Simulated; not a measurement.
# Eu (P6_3/mmc): compression over a wide range

Aim: energy and pressure of Eu (P6_3/mmc) over a wide range of volumes, and a fit. The run doesn't test whether this is the element's stable form.

Computed with an electronic-structure code (DFT PBE, scalar-relativistic, plane waves, PAW, unless a step's input says otherwise).

## Step 1: The system as given

The structure is hexagonal, space group P6_3/mmc (No. 194). The conventional cell has a = 3.924 Å, b = 3.924 Å, c = 6.292 Å, α = 90.00°, β = 90.00°, γ = 120.00°. Around Eu (site symmetry -6m2) lie 12 Eu at 3.88 to 3.92 Å.

Structure file:

```cif
data_structure
_symmetry_space_group_name_H-M 'P6_3/mmc'
_symmetry_Int_Tables_number 194
_cell_length_a 3.9244
_cell_length_b 3.9244
_cell_length_c 6.2919
_cell_angle_alpha 90.000
_cell_angle_beta 90.000
_cell_angle_gamma 120.000
_cell_volume 83.92
loop_
_atom_site_label
_atom_site_type_symbol
_atom_site_symmetry_multiplicity
_atom_site_Wyckoff_symbol
_atom_site_fract_x
_atom_site_fract_y
_atom_site_fract_z
_atom_site_occupancy
Eu1 Eu 2 c 0.33333 0.66667 0.25000 1
```

This cell comes from an earlier session at PBE: 41.960 Å³/atom at 0.01 GPa, on a 14×14×8 mesh.

## Step 2: Volume × 0.96

Input file input.yaml:

```yaml
crystal:
  lattice:
    - [3.871397244, -2.8e-09, 0.0]
    - [-1.9356986196, 3.3527283629, 0.0]
    - [0.0, 0.0, 6.2068683448]
  atoms:
    - { symbol: Eu, position: [0.3333333333, 0.6666666667, 0.25], spin: 7.9 }
    - { symbol: Eu, position: [0.6666666667, 0.3333333333, 0.75], spin: 7.9 }
basis:
  ecutwfc: 420
  ecutrho_ratio: 4
kpoints:
  mp_grid: { grid: [14, 14, 8] }
hamiltonian:
  xc: pbe
scf:
  occupations: { method: gaussian, width: 0.05 }
output:
  forces: true
  stress: true
  eigenvalues: true
  populations: true
magnetization:
  spin_polarized: true
relax:
  f_tol: 0.01
  max_steps: 40
  cell: { stress_tol: 0.1, fix: [volume] }
```

Run with:

```console
$ dft run input.yaml --threads 2 --pin off --max-ram 5120MiB --backend cpu --events-out ev --progress --plain --runs-dir out
```

Standard output:

```text
Warning: where an SCF of this run starts from atoms to list the orders of its open shells, Eu (sites 0, 1, from 0) starts with 6.32 μB on its 4f shell and 0.68 μB on its 5d shell, in the place of the 7.90 μB that the deck gives it: its open shells can hold no more by Hund's first rule. To start from spheres of the given moment, type scf.initial_density.shell_occupations: []
Warning: RAYON_NUM_THREADS=2 ignored (pool sized by the plan → 2); use --threads N
Eu: projections on atomic orbitals take those of the free atom [Kr 4d10] 4f7 5s2 5p6 5d0 6s2, of charge +0.00 (hamiltonian.pseudopotentials.projection_atoms); the dataset's partial waves leave at most 1.0e-3 of an orbital's norm unspanned inside its sphere
Engine: dft, x86_64-unknown-linux-gnu
Pseudopotentials: kind: paw
Pseudopotential: Eu, paw, valence charge 17, recommended cutoff 420 eV (normal), Eu.paw
Functional definition: PBE
  parameter kappa = 0.804
  parameter beta = 0.06672455060314922
  exchange = pbe_x(kappa = kappa, mu = beta*pi^2/3)
  correlation = pbe_c(beta = beta)
Crystal: 2 atoms, lattice volume = 80.564 Å³
Basis set: ecut = 420 eV, 1581 PW (Γ), exchange–correlation on 54×54×90 points (8 copies of the dense FFT grid, shifted against one another)
Bands: 30, of which v1, the nominal top of the filled ones, is band 17 counted from 1 (16 counted from 0)
Symmetry: 24 space group operations
Space group: P63/mmc (ITA 194), of the structure as read, at distance tolerance 4.3e-5 Å
Magnetic group: BNS 194.263 (UNI 1493), of the structure as read, at distance tolerance 4.3e-5 Å
k-points: 120 of 1568
Non-local potential: Eu, projectors of the file, l = 0: 3, l = 1: 2, l = 2: 2, l = 3: 3
PAW form: soft (Blöchl's): semilocal exchange-correlation on the pseudo side does not see the compensation charge
PAW one-centre angular grid: Eu, 590 points (default); XC on 64 Gauss nodes
Initial density: superposition of atomic densities (chi_scale 0.1, normalization cell)
Starting moments: Σ|m| = 15.8 μB on 2 of 2 sites
Initial wavefunctions: pseudopotential atomic-orbital guess
Functional: x = pbe(κ = 0.804, μ = 0.2195149727645171), c = pbe(β = 0.06672455060314922)
iter 1 solved again at ethr=1.35e-3 eV; its pass at ethr=3.10e-3 eV (dr2=4.60e-1 eV) is discarded
SCF iter   1: F=—  HF=-17531.190035 eV  |F-HF|=—  |Δ(HF+E_count)|=         —  Δρ=4.42e-2 (↑4.42e-2 ↓1.99e-2)  dr2=4.62e-1  dr2_m=7.25e-1  M=14.484 μB ∫|m|=14.484 μB  β_m=0.30  ethr=1.35e-3  ⟨swp⟩=1.0  Hψ=32865  notcnv=0
Mixer restart at iter 1: flushing history
preconditioner: auto → Kerker (q_TF=auto, 2.363 Å⁻¹)  [metal: Δε(μ)=0.003 eV  Ē_g=11.568 eV  σ=0.050 eV  W_gap=0.03  n_scr=22 (ndim 8)  ℏωp=22.7 eV  f_vac=0.000  D(μ)=8.86/eV (n_scr^D=122)]
spin=Collinear: Kerker preconditioning applied to the charge; magnetization (m = ρ↑ − ρ↓) channel mixes plain (no charge-response kernel on spin).
SCF iter   2: F=—  HF=-17531.736561 eV  |F-HF|=—  |Δ(HF+E_count)|=   5.47e-1  Δρ=2.80e-2 (↑2.80e-2 ↓1.40e-2)  dr2=1.53e-1  dr2_m=3.13e-1  M=14.526 μB ∫|m|=14.526 μB  β_m=0.48  ethr=1.35e-3  ⟨swp⟩=3.1  Hψ=15097  notcnv=0
SCF iter   3: F=—  HF=-17532.468218 eV  |F-HF|=—  |Δ(HF+E_count)|=   7.32e-1  Δρ=1.57e-2 (↑1.57e-2 ↓4.33e-3)  dr2=1.10e-1  dr2_m=6.79e-2  M=14.722 μB ∫|m|=14.722 μB  β_m=0.69  ethr=4.51e-4  ⟨swp⟩=3.2  Hψ=17489  notcnv=0  defer=112
SCF iter   4: F=—  HF=-17532.902971 eV  |F-HF|=—  |Δ(HF+E_count)|=   4.35e-1  Δρ=6.26e-3 (↑6.26e-3 ↓2.65e-3)  dr2=6.43e-2  dr2_m=4.54e-3  M=14.956 μB ∫|m|=14.956 μB  β_m=0.85  ethr=3.24e-4  ⟨swp⟩=3.3  Hψ=17642  notcnv=0  defer=119
SCF iter   5: F=—  HF=-17532.982576 eV  |F-HF|=—  |Δ(HF+E_count)|=   7.96e-2  Δρ=9.39e-4 (↑9.39e-4 ↓8.57e-4)  dr2=3.08e-3  dr2_m=9.34e-5  M=15.041 μB ∫|m|=15.041 μB  β_m=0.92  ethr=1.89e-4  ⟨swp⟩=3.4  Hψ=18666  notcnv=0  defer=151
SCF iter   6: F=—  HF=-17532.983393 eV  |F-HF|=—  |Δ(HF+E_count)|=   8.17e-4  Δρ=4.97e-4 (↑4.97e-4 ↓3.37e-4)  dr2=6.70e-4  dr2_m=4.14e-5  M=15.022 μB ∫|m|=15.022 μB  β_m=0.96  ethr=9.06e-6  ⟨swp⟩=2.5  Hψ=12684  notcnv=0  defer=177
SCF iter   7: F=—  HF=-17532.983526 eV  |F-HF|=—  |Δ(HF+E_count)|=   1.33e-4  Δρ=2.23e-4 (↑2.23e-4 ↓8.33e-5)  dr2=3.89e-5  dr2_m=1.19e-5  M=15.025 μB ∫|m|=15.025 μB  β_m=0.98  ethr=1.97e-6  ⟨swp⟩=2.2  Hψ=11467  notcnv=0  defer=177
SCF iter   8: F=—  HF=-17532.979215 eV  |F-HF|=—  |Δ(HF+E_count)|=   4.31e-3  Δρ=5.68e-5 (↑5.68e-5 ↓2.46e-5)  dr2=2.18e-6  dr2_m=8.40e-7  M=15.032 μB ∫|m|=15.032 μB  β_m=0.99  ethr=1.15e-7  ⟨swp⟩=2.3  Hψ=13566  notcnv=0  defer=178
SCF iter   9: F=—  HF=-17532.979221 eV  |F-HF|=—  |Δ(HF+E_count)|=   6.61e-6  Δρ=1.06e-5 (↑9.50e-6 ↓1.06e-5)  dr2=1.88e-7  dr2_m=5.15e-8  M=15.034 μB ∫|m|=15.034 μB  β_m=1.00  ethr=6.42e-9  ⟨swp⟩=2.0  Hψ=11312  notcnv=0  defer=177
SCF iter  10: F=—  HF=-17532.979222 eV  |F-HF|=—  |Δ(HF+E_count)|=   5.10e-7  Δρ=1.37e-5 (↑1.37e-5 ↓4.50e-6)  dr2=1.83e-7  dr2_m=3.56e-8  M=15.035 μB ∫|m|=15.035 μB  β_m=1.00  ethr=5.54e-10  ⟨swp⟩=2.3  Hψ=10491  notcnv=0  defer=177
SCF iter  11: F=—  HF=-17532.979222 eV  |F-HF|=—  |Δ(HF+E_count)|=   1.47e-7  Δρ=2.03e-6 (↑2.03e-6 ↓1.49e-6)  dr2=7.77e-9  dr2_m=1.08e-9  M=15.035 μB ∫|m|=15.035 μB  β_m=1.00  ethr=5.37e-10  ⟨swp⟩=2.0  Hψ=11075  notcnv=0  defer=177
SCF iter  12: F=-17532.979222 eV  HF=-17532.979222 eV  |F-HF|=2.76e-9  |Δ(HF+E_count)|=   5.65e-9  Δρ=2.60e-6 (↑2.60e-6 ↓5.53e-7)  dr2=4.85e-9  dr2_m=1.31e-9  M=15.035 μB ∫|m|=15.035 μB  ethr=2.28e-11  ⟨swp⟩=5.4  Hψ=26012  notcnv=0
SCF 1 converged in 12 iterations: F = -17532.979222 eV  dr2 = 4.85e-9
relax step   1: F+E_penalty+E_count = -17532.97922214 eV  Δ(F+E_penalty+E_count) = +0.000e0 eV  max|allowed force component| = 3.701e-17 eV/Å  Δτ_max = 0.0000 Å  P = +0.626 GPa  Ω = 80.564 Å³  fix = [volume]  reactions: volume +0.626 GPa  (12 SCF iters, dr2 threshold 1.00e-7 eV, accepted)
Initial density: handed on by an earlier stage of this run
Starting moments: Σ|m| = 15.8 μB on 2 of 2 sites; this step starts from the density that it was given
Initial wavefunctions: pseudopotential atomic-orbital guess (no wavefunctions were taken with the density)
iter 1 solved again at ethr=5.59e-8 eV; its pass at ethr=3.10e-3 eV (dr2=1.90e-5 eV) is discarded
SCF iter   1: F=—  HF=-17532.979222 eV  |F-HF|=—  |Δ(HF+E_count)|=         —  Δρ=1.80e-6 (↑1.80e-6 ↓6.46e-7)  dr2=1.48e-9  dr2_m=8.96e-10  M=15.035 μB ∫|m|=15.035 μB  β_m=0.65  ethr=5.59e-8  ⟨swp⟩=4.1  Hψ=51521  notcnv=0
eigensolver tolerance schedule: the retry pair's looser diagonalisation over-reported the residual by 12875.44 of it (diagonalisation noise at 0.30 of the residual, at the tolerance the schedule requests for it); recorded, not acted on — ethr = c·dr2/N_el stays at c = 1.0e-1
preconditioner: auto → Kerker (q_TF=auto, 2.363 Å⁻¹)  [metal: Δε(μ)=0.008 eV  Ē_g=11.217 eV  σ=0.050 eV  W_gap=0.09  n_scr=22 (ndim 8)  ℏωp=22.7 eV  f_vac=0.000  D(μ)=2.74/eV (n_scr^D=22)]
spin=Collinear: Kerker preconditioning applied to the charge; magnetization (m = ρ↑ − ρ↓) channel mixes plain (no charge-response kernel on spin).
SCF iter   2: F=—  HF=-17532.979222 eV  |F-HF|=—  |Δ(HF+E_count)|=   2.62e-7  Δρ=1.76e-6 (↑1.76e-6 ↓4.78e-7)  dr2=1.62e-9  dr2_m=7.43e-10  M=15.035 μB ∫|m|=15.035 μB  β_m=0.30  ethr=4.34e-12  ⟨swp⟩=4.0  Hψ=16795  notcnv=0
SCF iter   3: F=—  HF=-17532.979222 eV  |F-HF|=—  |Δ(HF+E_count)|=   1.92e-9  Δρ=5.48e-7 (↑5.48e-7 ↓4.61e-7)  dr2=2.16e-10  dr2_m=1.45e-10  M=15.035 μB ∫|m|=15.035 μB  β_m=0.65  ethr=4.34e-12  ⟨swp⟩=2.0  Hψ=10142  notcnv=0
SCF iter   4: F=—  HF=-17532.979222 eV  |F-HF|=—  |Δ(HF+E_count)|=   2.54e-9  Δρ=2.60e-6 (↑2.60e-6 ↓3.51e-7)  dr2=3.67e-9  dr2_m=1.50e-9  M=15.035 μB ∫|m|=15.035 μB  β_m=0.58  ethr=1.00e-12  ⟨swp⟩=2.6  Hψ=13060  notcnv=0  recentre
SCF iter   5: F=—  HF=-17532.979222 eV  |F-HF|=—  |Δ(HF+E_count)|=  4.51e-10  Δρ=1.63e-6 (↑1.63e-6 ↓3.42e-7)  dr2=1.30e-9  dr2_m=6.65e-10  M=15.035 μB ∫|m|=15.035 μB  β_m=0.58  ethr=1.00e-12  ⟨swp⟩=2.2  Hψ=11368  notcnv=0
SCF iter   6: F=—  HF=-17532.979222 eV  |F-HF|=—  |Δ(HF+E_count)|=  7.89e-10  Δρ=4.88e-7 (↑4.88e-7 ↓1.30e-7)  dr2=1.18e-10  dr2_m=6.35e-11  M=15.035 μB ∫|m|=15.035 μB  β_m=0.71  ethr=1.00e-12  ⟨swp⟩=2.0  Hψ=10955  notcnv=0
SCF iter   7: F=—  HF=-17532.979222 eV  |F-HF|=—  |Δ(HF+E_count)|=  7.64e-11  Δρ=5.56e-8 (↑5.56e-8 ↓3.00e-8)  dr2=1.49e-12  dr2_m=1.18e-12  M=15.035 μB ∫|m|=15.035 μB  β_m=0.86  ethr=1.00e-12  ⟨swp⟩=1.5  Hψ=8580  notcnv=0
SCF iter   8: F=-17532.979222 eV  HF=-17532.979222 eV  |F-HF|=3.64e-12  |Δ(HF+E_count)|=  3.64e-12  Δρ=7.00e-8 (↑7.00e-8 ↓1.90e-8)  dr2=1.97e-12  dr2_m=1.32e-12  M=15.035 μB ∫|m|=15.035 μB  ethr=1.00e-12  ⟨swp⟩=2.6  Hψ=20493  notcnv=0
SCF 2 converged in 8 iterations: F = -17532.979222 eV  dr2 = 1.97e-12
relax step   2: F+E_penalty+E_count = -17532.97922214 eV  Δ(F+E_penalty+E_count) = -4.726e-9 eV  max|allowed force component| = 9.252e-18 eV/Å  Δτ_max = 0.0000 Å  P = +0.626 GPa  Ω = 80.564 Å³  fix = [volume]  reactions: volume +0.626 GPa  stress off target by 3.48e-2 GPa on what of the cell is left free  SCF on the basis re-selected at this cell (its energy is not comparable with the rows above)  (8 SCF iters)
basis re-selected at this cell: Δ(F+E_penalty+E_count) = -4.726e-9 eV, ΔP = -0.000 GPa vs the last step (what re-selecting the basis moved, of the pressure what is left beyond the Pulay correction that the steps carried, after the strain that the cell walked since its last selection, with what the two solves' SCF thresholds leave and, on support functions, any second-order correction that the steps lacked; it is no measure of the basis error at this ecutwfc). This SCF's stress stands 3.48e-2 GPa from its target on what of the cell is left free (relax.cell.stress_tol is 1.00e-1 GPa) and its largest allowed force component is 9.25e-18 eV/Å (relax.f_tol is 1.00e-2 eV/Å): within both
SCF converged after 8 iterations
Magnetization: 15.0351 μB (24.5176 up, 9.4824 down)
Absolute magnetization: 15.0351 μB (∫|ρ↑−ρ↓|, with the PAW one-centre terms)
Spin contamination: 0.0086 ħ² per cell (⟨S²⟩ above its minimum at these occupations)
Per-site moments (μB) at R_I (Å): [(7.160112072483645, 1.5776283041044479), (7.160112072483645, 1.5776283041044479)]
Free energy (F): -17532.979222 eV
Harris-Foulkes:  -17532.979222 eV  (|F-HF|=3.64e-12)
Internal energy: -17532.975800 eV  (E = F + TS)
E sigma→0 (E₀):  -17532.977511 eV
Entropy (-TS):   -0.003422 eV (-1.711 meV/atom)
Fermi energy:    9.560032 eV
--- Per-component energies (eV) ---
  E_band       = -74.851205
  E_kinetic    = 703.880579
  E_local      = -4216.576361  (includes V_loc(G=0)·N_el)
  E_nonlocal   = 942.865733
  E_hartree    = 1671.057385
  E_xc         = -354.631684
  E_vxc        = -405.905255  (∫ρ·V_xc dr)
  E_paw        = -12773.570110  (= ΣΔE_a)
  E_vpaw       = -441.230563  (= ΣTr[D̂ρ^β])
  E_aug_tail   = -0.000000  (compensation charges beyond the density's cutoff)
  E_ewald      = -3506.001342
  E_smearing   = -0.003422  (= −TS)
  E_closure    = -0.000000  (closes the sum)
  Σ components = -17532.979222   (vs F -17532.979222, Δ=0.00e0)
--- Forces (eV/Å), atoms counted from 1 ---
  atom   1  Eu     0.00000000     0.00000000     0.00000000
  atom   2  Eu     0.00000000    -0.00000000     0.00000000
  max |Σ_I F_I| component: 9.25e-18 eV/Å
--- Stress (GPa, compression-positive) ---
        0.608207      -0.000000       0.000000
       -0.000000       0.608207       0.000000
        0.000000       0.000000       0.660412
  P = ⅓ Tr σ = 0.6256 GPa (6.256 kbar)
--- Band table (eV; the first three rows and the last of 240) ---
  k-point 0 ↑: bands = ["-31.9704", "-31.9281", "-11.0194", "-10.5671", "-10.5671", "-10.4918", "-10.4918", "-10.4864", "5.0909", "7.7071", "9.0017", "9.0181", "9.0588", "9.0897", "9.0897", "9.0949", "9.0949", "9.1051", "9.1302", "9.1302", "9.1707", "9.1707", "9.2133", "9.2198", "10.3703", "11.3819", "11.3819", "11.5135", "11.9561", "11.9561"]
  k-point 1 ↑: bands = ["-31.9688", "-31.9297", "-11.0003", "-10.5642", "-10.5642", "-10.5080", "-10.4947", "-10.4947", "5.1841", "7.6297", "8.9936", "9.0280", "9.0320", "9.0743", "9.0743", "9.1107", "9.1144", "9.1144", "9.1164", "9.1164", "9.1858", "9.1858", "9.2135", "9.2195", "10.3198", "11.3284", "11.3284", "11.4230", "11.8775", "11.8775"]
  k-point 2 ↑: bands = ["-31.9642", "-31.9343", "-10.9455", "-10.5689", "-10.5561", "-10.5561", "-10.5029", "-10.5029", "5.4547", "7.3716", "8.9809", "8.9845", "9.0457", "9.0634", "9.0634", "9.0915", "9.0915", "9.1114", "9.1447", "9.1447", "9.2043", "9.2043", "9.2143", "9.2188", "10.2672", "11.1815", "11.2487", "11.2487", "11.6894", "11.6894"]
  k-point 119 ↓: bands = ["-28.7694", "-28.7694", "-8.5655", "-8.5655", "-8.4055", "-8.4055", "-8.1521", "-8.1521", "9.9594", "9.9594", "10.4740", "10.4740", "11.1811", "11.1811", "12.9347", "12.9347", "13.5292", "13.5292", "13.7615", "13.7615", "13.9017", "13.9017", "13.9258", "13.9258", "13.9394", "13.9394", "13.9770", "13.9770", "14.3678", "14.3678"]
--- Relaxed structure (1 steps of the walk, 1 accepted, 1 SCFs on fresh bases) ---
  F+E_penalty+E_count = -17532.97922214 eV   max|allowed force component| = 9.252e-18 eV/Å   (the final SCF, on the basis selected at the relaxed cell)
  cell:  # Å, volume = 80.5636 Å³
    - [3.871397244031718, -2.78564083525259e-9, 0.0]
    - [-1.9356986196034234, 3.352728362865352, 0.0]
    - [0.0, 0.0, 6.2068683448]
  atoms:
    - { symbol: Eu, position: [0.3333333333333333, 0.6666666666666666, 0.24999999999999997] }
    - { symbol: Eu, position: [0.6666666666666666, 0.33333333333333337, 0.75] }
--- Löwdin populations: 2 sites ---
  site symbol       q [e]    m [muB]
     0     Eu     16.9783     7.5052
     1     Eu     16.9783     7.5052
  spilling = 0.001276 (of n_electrons = 34.000000)
```

Run time: 31 s. Hardware: 2 threads of Intel Xeon 6975P-C (Granite Rapids), shared host; peak memory 0.71 GiB.

Step by step:

| step | energy from step 1 (meV/atom) | largest force component (eV/Å) | pressure (GPa) | volume (Å³/atom) |
| --- | --- | --- | --- | --- |
| 1 | 0.0 | 0.000 | 0.63 | 40.282 |
| 2 | 0.0 | 0.000 | 0.63 | 40.282 |

Step 1 is the start. Step 2 repeats the geometry before it on a plane-wave basis chosen anew for the final cell, which leaves the energy as it was.

Read off: volume 40.282 Å³/atom, pressure 0.63 GPa, a metal on this mesh, moments in the atoms' spheres Eu 7.16 μB.

(Part 1 of 4 ends here.)
